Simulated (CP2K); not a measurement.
# BSiH4OF (SMILES O[SiH2]BF): AM1

What is the vertical ionisation energy of BSiH4OF at AM1? 

Program for the calculation: CP2K 2026.2.

1 further run of the same task is left out (set aside as unsound or not needed).

## (1) Starting point

BSiH4OF: 8 atoms, total charge 0, spin state singlet. As SMILES, `O[SiH2]BF`. The shape is that of a GFN2-xTB optimisation. This is one conformer, not always the lowest.

Bond lengths: O1–Si2 1.638 Å, Si2–B3 1.977 Å, B3–F4 1.318 Å, O1–H5 0.953 Å, Si2–H6 1.477 Å, Si2–H7 1.463 Å, B3–H8 1.184 Å. Angles: O1–Si2–B3 112.4°, Si2–B3–F4 120.4°, O1–Si2–H6 108.3°, O1–Si2–H7 99.0°, B3–Si2–H6 112.3°, B3–Si2–H7 116.3°, Si2–O1–H5 123.0°, Si2–B3–H8 126.5°, F4–B3–H8 113.1°, H6–Si2–H7 107.6°.

## (2) Energy and forces at AM1

gas.inp

```
&GLOBAL
    PROJECT gas
    RUN_TYPE ENERGY_FORCE
    PRINT_LEVEL MEDIUM
&END GLOBAL
&FORCE_EVAL
    METHOD Quickstep
    &DFT
        ! Quickstep
        &QS
            METHOD AM1
            EPS_DEFAULT 1.0E-10
            &SE
                &COULOMB
                    CUTOFF [angstrom] 50
                    RC_RANGE [angstrom] 0
                &END COULOMB
                &EXCHANGE
                    CUTOFF [angstrom] 50
                    RC_RANGE [angstrom] 0
                &END EXCHANGE
            &END SE
        &END QS
        &POISSON
            PERIODIC NONE
            POISSON_SOLVER ANALYTIC
        &END POISSON
        ! self-consistent field
        &SCF
            SCF_GUESS ATOMIC
            EPS_SCF 1.0E-06
            MAX_SCF 150
            ADDED_MOS 4
            &DIAGONALIZATION
                ALGORITHM STANDARD
            &END DIAGONALIZATION
            &MIXING
                METHOD DIRECT_P_MIXING
                ALPHA 0.4
            &END MIXING
        &END SCF
        ! extra output
        &PRINT
            &MOMENTS
                PERIODIC F
                REFERENCE COM
                MAX_MOMENT 1
            &END MOMENTS
            &MO ON
                ENERGIES T
                OCCUPATION_NUMBERS T
                NDIGITS 6
                &EACH
                    QS_SCF 0
                &END EACH
                ADD_LAST NUMERIC
            &END MO
            &HIRSHFELD OFF
            &END HIRSHFELD
        &END PRINT
    &END DFT
    ! atoms, cell and kinds
    &SUBSYS
        ! vacuum box
        &CELL
            ABC 19.8 19.7 18.2
            PERIODIC NONE
        &END CELL
        &COORD
            SCALED T
            O    0.44565657   0.56239518   0.43837280
            Si   0.51238737   0.55096980   0.49006456
            B    0.53596970   0.45395558   0.50081896
            F    0.59638889   0.43595609   0.52409698
            H    0.40361111   0.54037386   0.44733104
            H    0.50020253   0.58416827   0.56162720
            H    0.56046970   0.59293325   0.44931511
            H    0.50029293   0.40706675   0.48866071
        &END COORD
    &END SUBSYS
    ! extra output
    &PRINT
        &FORCES ON
        &END FORCES
    &END PRINT
&END FORCE_EVAL
```

Started as:

```console
$ OMP_NUM_THREADS=1 cp2k.psmp -i gas.inp > gas.out 2>&1
```

Log:

```text
CP2K| version string:                                       CP2K version 2026.2
[...]
 GLOBAL| Method name                                                        CP2K
[...]
 GLOBAL| Run type                                                   ENERGY_FORCE
[...]
                             - Atoms:                                          8
[...]
                             - Spherical basis functions:                     20
[...]
 Number of electrons:                                                         24
[...]
     1 P_Mix/Diag. 0.40E+00    0.0     0.74188413       -32.4199577154 -3.24E+01
[...]
    18 DIIS/Diag.  0.15E-06    0.0     0.00000046       -37.3205572318 -5.58E-12
  *** SCF run converged in    18 steps ***
  Core-core repulsion energy [eV]:                           1262.10204550920434
  Core Hamiltonian energy [eV]:                             -1660.61566285359027
  Two-electron integral energy [eV]:                        -1234.06078246275865
  Electronic energy [eV]:                                   -2277.64605408496936
  Total energy [eV]:                                        -1015.54400857576525
  Atomic reference energy [eV]:                              1009.71885722940306
  Heat of formation [kcal/mol]:                              -134.33119189387048
[...]
 SE_DIPOLE| Moment [Debye]          0.67462836       0.57218373      -0.83493937
 SE_DIPOLE| Derivative [a.u.]       0.00000000       0.00000000       0.00000000
 ENERGY| Total FORCE_EVAL ( QS ) energy [hartree]            -37.320557231825234
 FORCES| Atomic forces [hartree/bohr]
 FORCES|   Atom     x               y               z               |f|
 FORCES|      1 -8.02612276E-02  1.01481644E-02 -5.56293847E-02   9.81808450E-02
 FORCES|      2  6.59097118E-02 -2.64956084E-02  5.26898841E-02   8.84439442E-02
 FORCES|      3  3.81549464E-02  2.81779887E-02  1.41751428E-02   4.95048852E-02
 FORCES|      4 -2.78953922E-02  6.02353534E-03 -9.89150522E-03   3.02039362E-02
 FORCES|      5  3.95136221E-03  6.21429705E-04  1.23474806E-03   4.18617259E-03
 FORCES|      6  4.56348443E-03 -6.71610561E-03 -1.48007666E-03   8.25361082E-03
 FORCES|      7  5.77130649E-03 -4.04244310E-03  2.45103079E-03   7.46035366E-03
 FORCES|      8 -1.01941915E-02 -7.71696101E-03 -3.54983921E-03   1.32693024E-02
 FORCES| Sum     8.32667268E-17  3.05311332E-16 -4.78783679E-16
 FORCES| Total atomic force                                       5.73918260E-16
[...]
```

Run time: 0.22 s. Hardware: 1 thread of Arm Neoverse V2, shared host.

## (3) The doublet cation

job.inp

```
&GLOBAL
 PROJECT_NAME job
 RUN_TYPE ENERGY_FORCE
 PRINT_LEVEL MEDIUM
&END GLOBAL

&FORCE_EVAL
 METHOD QS
 &DFT
  CHARGE 1
  MULTIPLICITY 2
  SPIN_POLARIZED T
  &QS
   METHOD AM1
   EPS_DEFAULT 1.0E-10
   &SE
    &COULOMB
     CUTOFF [angstrom] 50
     RC_RANGE [angstrom] 0
    &END COULOMB
    &EXCHANGE
     CUTOFF [angstrom] 50
     RC_RANGE [angstrom] 0
    &END EXCHANGE
   &END SE
  &END QS
  &POISSON
   PERIODIC NONE
   POISSON_SOLVER ANALYTIC
  &END POISSON
  &SCF
   SCF_GUESS ATOMIC
   EPS_SCF 1.0E-06
   MAX_SCF 40
   &OT
    MINIMIZER DIIS
    PRECONDITIONER FULL_SINGLE_INVERSE
   &END OT
   &OUTER_SCF
    EPS_SCF 1.0E-06
    MAX_SCF 5
   &END OUTER_SCF
  &END SCF
  &PRINT
   &MOMENTS
    PERIODIC F
    REFERENCE COM
    MAX_MOMENT 1
   &END MOMENTS
   &MO_CUBES
    NLUMO 5
    NHOMO -1
    WRITE_CUBE F
   &END MO_CUBES
   &HIRSHFELD OFF
   &END HIRSHFELD
  &END PRINT
 &END DFT
 &SUBSYS
  &CELL
   ABC 19.8 19.7 18.2
   PERIODIC NONE
  &END CELL
  &COORD
   SCALED T
   O    0.44565657   0.56239518   0.43837280
   Si   0.51238737   0.55096980   0.49006456
   B    0.53596970   0.45395558   0.50081896
   F    0.59638889   0.43595609   0.52409698
   H    0.40361111   0.54037386   0.44733104
   H    0.50020253   0.58416827   0.56162720
   H    0.56046970   0.59293325   0.44931511
   H    0.50029293   0.40706675   0.48866071
  &END COORD
 &END SUBSYS
 &PRINT
  &FORCES ON
  &END FORCES
 &END PRINT
&END FORCE_EVAL
```

Started as:

```console
$ OMP_NUM_THREADS=1 cp2k.psmp job.inp > job.out
```

Log:

```text
CP2K| version string:                                       CP2K version 2026.2
[...]
 GLOBAL| Method name                                                        CP2K
[...]
 GLOBAL| Run type                                                   ENERGY_FORCE
[...]
                             - Atoms:                                          8
[...]
                             - Spherical basis functions:                     20
[...]
 Number of electrons:                                                         12
[...]
     1 OT DIIS     0.80E-01    0.0     0.24341890       -32.2597829086 -3.23E+01
[...]
     4 OT DIIS     0.80E-01    0.0     0.00000085       -36.9658403388 -4.59E-10
  *** SCF run converged in     4 steps ***
  Core-core repulsion energy [eV]:                           1262.10204550920434
  Core Hamiltonian energy [eV]:                             -1626.96546167234578
  Two-electron integral energy [eV]:                        -1282.05650975071876
  Electronic energy [eV]:                                   -2267.99371654770539
  Total energy [eV]:                                        -1005.89167103850093
  Atomic reference energy [eV]:                              1009.71885722940306
  Heat of formation [kcal/mol]:                                88.25701720946878
[...]
 SE_DIPOLE| Moment [Debye]          0.97905645       2.54151315      -1.24204303
 SE_DIPOLE| Derivative [a.u.]       0.00000000       0.00000000       0.00000000
 *** WARNING in qs_scf_post_se.F:140 :: Printing of MO cube files not ***
 *** implemented for Semi-Empirical method.                           ***
 ENERGY| Total FORCE_EVAL ( QS ) energy [hartree]            -36.965840339096118
 FORCES| Atomic forces [hartree/bohr]
 FORCES|   Atom     x               y               z               |f|
 FORCES|      1 -5.06073035E-02 -9.47448911E-03 -3.84424868E-02   6.42548823E-02
 FORCES|      2  3.21275167E-02  3.33771745E-02  3.19183390E-02   5.62582747E-02
 FORCES|      3  1.07440378E-01 -1.54313427E-02  3.88594677E-02   1.15289286E-01
 FORCES|      4 -6.85667759E-02  2.57368194E-02 -2.44911008E-02   7.72243527E-02
 FORCES|      5 -7.29059443E-03  5.85013460E-03 -1.22906561E-03   9.42801381E-03
 FORCES|      6  6.16692087E-03 -1.58469211E-02  2.61976611E-03   1.72052026E-02
 FORCES|      7  9.61893060E-03 -9.32292115E-03  8.78894212E-04   1.34243488E-02
 FORCES|      8 -2.88890723E-02 -1.48884544E-02 -1.01138138E-02   3.40372414E-02
 FORCES| Sum     1.00613962E-15  3.60822483E-16 -2.28983499E-16
 FORCES| Total atomic force                                       1.09313459E-15
[...]
```

It took 1.1 s on 1 thread of Arm Neoverse V2, shared host.

## (4) Results

At AM1:

| quantity | value |
| --- | --- |
| singlet BSiH4OF: total energy | -37.32056 Eh |
| singlet BSiH4OF: dipole moment | 1.22 D |
| singlet BSiH4OF: HOMO energy | -9.95 eV |
| singlet BSiH4OF: LUMO energy | 0.37 eV |
| singlet BSiH4OF: HOMO–LUMO gap | 10.32 eV |
| singlet BSiH4OF: heat of formation at this unrelaxed shape | -134.3 kcal/mol |
| singlet BSiH4OF: largest force on an atom | 5.049 eV/Å |
| doublet cation: total energy | -36.96584 Eh |
| doublet cation: heat of formation at this unrelaxed shape | 88.3 kcal/mol |
| doublet cation: largest force on an atom | 5.928 eV/Å |
| vertical ionisation energy (to the doublet cation) | 9.652 eV |

In words: Removing an electron at fixed nuclei costs 9.65 eV (223 kcal/mol). The largest force (singlet BSiH4OF) is 5.05 eV/Å: the shape isn't a stationary point for this species at this level.
